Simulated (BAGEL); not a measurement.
**BBrF2 (SMILES FB(F)Br): RI-MP2/aug-cc-pVDZ (density fitting with cc-pvqz-jkfit)**

Aim: the energy change on altering one bond length of BBrF2 at RI-MP2/aug-cc-pVDZ (density fitting with cc-pvqz-jkfit), from 2 runs. 

The calculation is run with BAGEL 1.2.2.

6 further runs of the same task are left out: 6 that didn't finish. Runs told in other sessions of the task aren't counted.

## Step 1: The system as given

The species is BBrF2 (4 atoms), meant as a singlet with charge 0. SMILES: `FB(F)Br`. Geometry: relaxed at PBE0-D4/def2-TZVP.

Bond lengths: F1–B2 1.309 Å, B2–F3 1.309 Å, B2–Br4 1.903 Å. Angles: F1–B2–F3 119.2°, F1–B2–Br4 120.4°, F3–B2–Br4 120.4°.

## Step 2: The energy at RI-MP2/aug-cc-pVDZ (density fitting with cc-pvqz-jkfit)

mp2.json reads:

```json
{ "bagel" : [

{
  "title" : "molecule",
  "basis" : "aug-cc-pvdz.json",
  "df_basis" : "cc-pvqz-jkfit",
  "angstrom" : true,
  "geometry" : [
    { "atom" : "F", "xyz" : [      -0.215650,      -1.366490,      -0.109870 ] },
    { "atom" : "B", "xyz" : [      -0.127940,      -0.063330,      -0.022770 ] },
    { "atom" : "F", "xyz" : [      -1.212420,       0.659630,      -0.144250 ] },
    { "atom" : "Br", "xyz" : [       1.556010,       0.770190,       0.276890 ] }
  ]
},

{
  "title" : "hf"
},

{
  "title" : "mp2",
  "ncore" : 12
}

]}
```

The basis set aug-cc-pVDZ is read from a file made from the Basis Set Exchange's data (not shown).

Command:

```
BAGEL_NUM_THREADS=1 BAGEL mp2.json > mp2.out
```

The log of the run:

```text
* using 1 threads per process

  ===============================================================
  ===============================================================

  *** Geometry ***

  { "atom" : "F", "xyz" : [     -0.407519,     -2.582292,     -0.207624 ] },
  { "atom" : "B", "xyz" : [     -0.241772,     -0.119676,     -0.043029 ] },
  { "atom" : "F", "xyz" : [     -2.291142,      1.246520,     -0.272593 ] },
  { "atom" : "Br", "xyz" : [      2.940433,      1.455448,      0.523246 ] },

  Number of auxiliary basis functions:      536

  Since a DF basis is specified, we compute 2- and 3-index integrals:
    o Being stored without compression. Storage requirement is 0.047 GB

  Number of basis functions:      105
  Number of electrons      :       58

    * METHOD: MOLECULE                             0.30

  *** RHF ***

  === Nuclear Repulsion ===
   222.9949400537

      * DIIS with orbital gradients will be used.

  === RHF iteration (aug-cc-pvdz.json) ===
      0      -2795.83042202          0.01673851           0.10
      1      -2796.02408067          0.01205894           0.09
      2      -2796.13038188          0.00133388           0.09
      3      -2796.13171546          0.00039296           0.09
      4      -2796.13181675          0.00006958           0.09
      5      -2796.13182089          0.00001575           0.09
      6      -2796.13182121          0.00000537           0.09
      7      -2796.13182124          0.00000148           0.09
      8      -2796.13182124          0.00000066           0.09
      9      -2796.13182124          0.00000016           0.09
     10      -2796.13182124          0.00000005           0.09
     11      -2796.13182124          0.00000002           0.09
     12      -2796.13182124          0.00000001           0.09
    * SCF iteration converged.

    * Permanent dipole moment:
           (   -0.084959,    -0.042038,    -0.015111) a.u.

    * METHOD: HF                                   1.36

  *** RHF ***

  === Nuclear Repulsion ===
   222.9949400537

      * DIIS with orbital gradients will be used.

  === RHF iteration (aug-cc-pvdz.json) ===
      0      -2796.13182124          0.00000000           0.09
    * SCF iteration converged.

    * Permanent dipole moment:
           (   -0.084959,    -0.042038,    -0.015112) a.u.

  === DF-MP2 calculation ===

    * freezing 12 orbitals
    * 3-index integral transformation done
    * assembly done

      MP2 correlation energy:   -0.6215373965      0.06

      MP2 total energy:       -2796.7533586395

    * METHOD: MP2                                  0.25

  ===============================================================
```

Wall time 2.1 s (1 thread of Intel Xeon 6975P-C (Granite Rapids), shared host); peak memory 0.17 GiB.

## Step 3: The distorted shape

input.json reads:

```json
{ "bagel": [

{
  "title": "molecule",
  "basis": "aug-cc-pvdz.json",
  "df_basis": "cc-pvqz-jkfit",
  "angstrom": "true",
  "geometry": [
    { "atom": "F", "xyz": [      -1.562769,      -2.033286,      -0.349591 ] },
    { "atom": "B", "xyz": [      -1.475059,      -0.730126,      -0.262491 ] },
    { "atom": "F", "xyz": [      -2.559539,      -0.007166,      -0.383971 ] },
    { "atom": "Br", "xyz": [       1.556010,       0.770190,       0.276890 ] }
  ]
},

{ "title": "hf", "charge": 0 },

{ "title": "mp2", "charge": 0, "ncore": 12 }

]}
```

The basis set aug-cc-pVDZ is read from a file made from the Basis Set Exchange's data (not shown).

Command:

```
BAGEL_NUM_THREADS=1 BAGEL input.json > input.out
```

The log of the run:

```text
* using 1 threads per process

  ===============================================================
  ===============================================================

  *** Geometry ***

  { "atom" : "F", "xyz" : [     -2.953205,     -3.842354,     -0.660631 ] },
  { "atom" : "B", "xyz" : [     -2.787458,     -1.379738,     -0.496036 ] },
  { "atom" : "F", "xyz" : [     -4.836828,     -0.013542,     -0.725600 ] },
  { "atom" : "Br", "xyz" : [      2.940433,      1.455448,      0.523246 ] },

  Number of auxiliary basis functions:      536

  Since a DF basis is specified, we compute 2- and 3-index integrals:
    o Being stored without compression. Storage requirement is 0.047 GB

  Number of basis functions:      105
  Number of electrons      :       58

    * METHOD: MOLECULE                             0.23

  *** RHF ***

  === Nuclear Repulsion ===
   161.0285575528

      * DIIS with orbital gradients will be used.

  === RHF iteration (aug-cc-pvdz.json) ===
      0      -2795.66293523          0.01613547           0.10
      1      -2795.82917274          0.01328963           0.09
      2      -2795.94865522          0.00139530           0.09
      3      -2795.95038822          0.00032863           0.09
      4      -2795.95049034          0.00009591           0.09
      5      -2795.95049809          0.00002906           0.09
      6      -2795.95049915          0.00001021           0.09
      7      -2795.95049927          0.00000192           0.09
      8      -2795.95049928          0.00000054           0.09
      9      -2795.95049928          0.00000016           0.09
     10      -2795.95049928          0.00000006           0.09
     11      -2795.95049928          0.00000002           0.09
     12      -2795.95049928          0.00000001           0.09
    * SCF iteration converged.

    * Permanent dipole moment:
           (    1.767667,     0.874972,     0.314563) a.u.

    * METHOD: HF                                   1.38

  *** RHF ***

  === Nuclear Repulsion ===
   161.0285575528

      * DIIS with orbital gradients will be used.

  === RHF iteration (aug-cc-pvdz.json) ===
      0      -2795.95049928          0.00000000           0.09
    * SCF iteration converged.

    * Permanent dipole moment:
           (    1.767664,     0.874971,     0.314563) a.u.

  === DF-MP2 calculation ===

    * freezing 12 orbitals
    * 3-index integral transformation done
    * assembly done

      MP2 correlation energy:   -0.6406474842      0.06

      MP2 total energy:       -2796.5911467649

    * METHOD: MP2                                  0.26

  ===============================================================
```

Wall time 2 s (1 thread of Intel Xeon 6975P-C (Granite Rapids), shared host); peak memory 0.17 GiB.

## Step 4: Outcome

At RI-MP2/aug-cc-pVDZ (density fitting with cc-pvqz-jkfit), 12 core orbitals frozen:

| quantity | value |
| --- | --- |
| first shape: total energy | -2796.75336 Eh |
| first shape: correlation energy (12 core orbitals frozen) | -621.5 mEh |
| distorted shape: total energy | -2796.59115 Eh |
| distorted shape: correlation energy (12 core orbitals frozen) | -640.6 mEh |
| energy change with the B2–Br4 bond stretched from 1.903 to 3.425 Å | 4.414 eV |

**Reading.** With the B2–Br4 bond stretched from 1.903 to 3.425 Å the energy rises by 4.41 eV (102 kcal/mol). The first shape isn't relaxed at this level, so the change isn't measured from a minimum. A restricted reference can't describe the breaking bond well at this length.
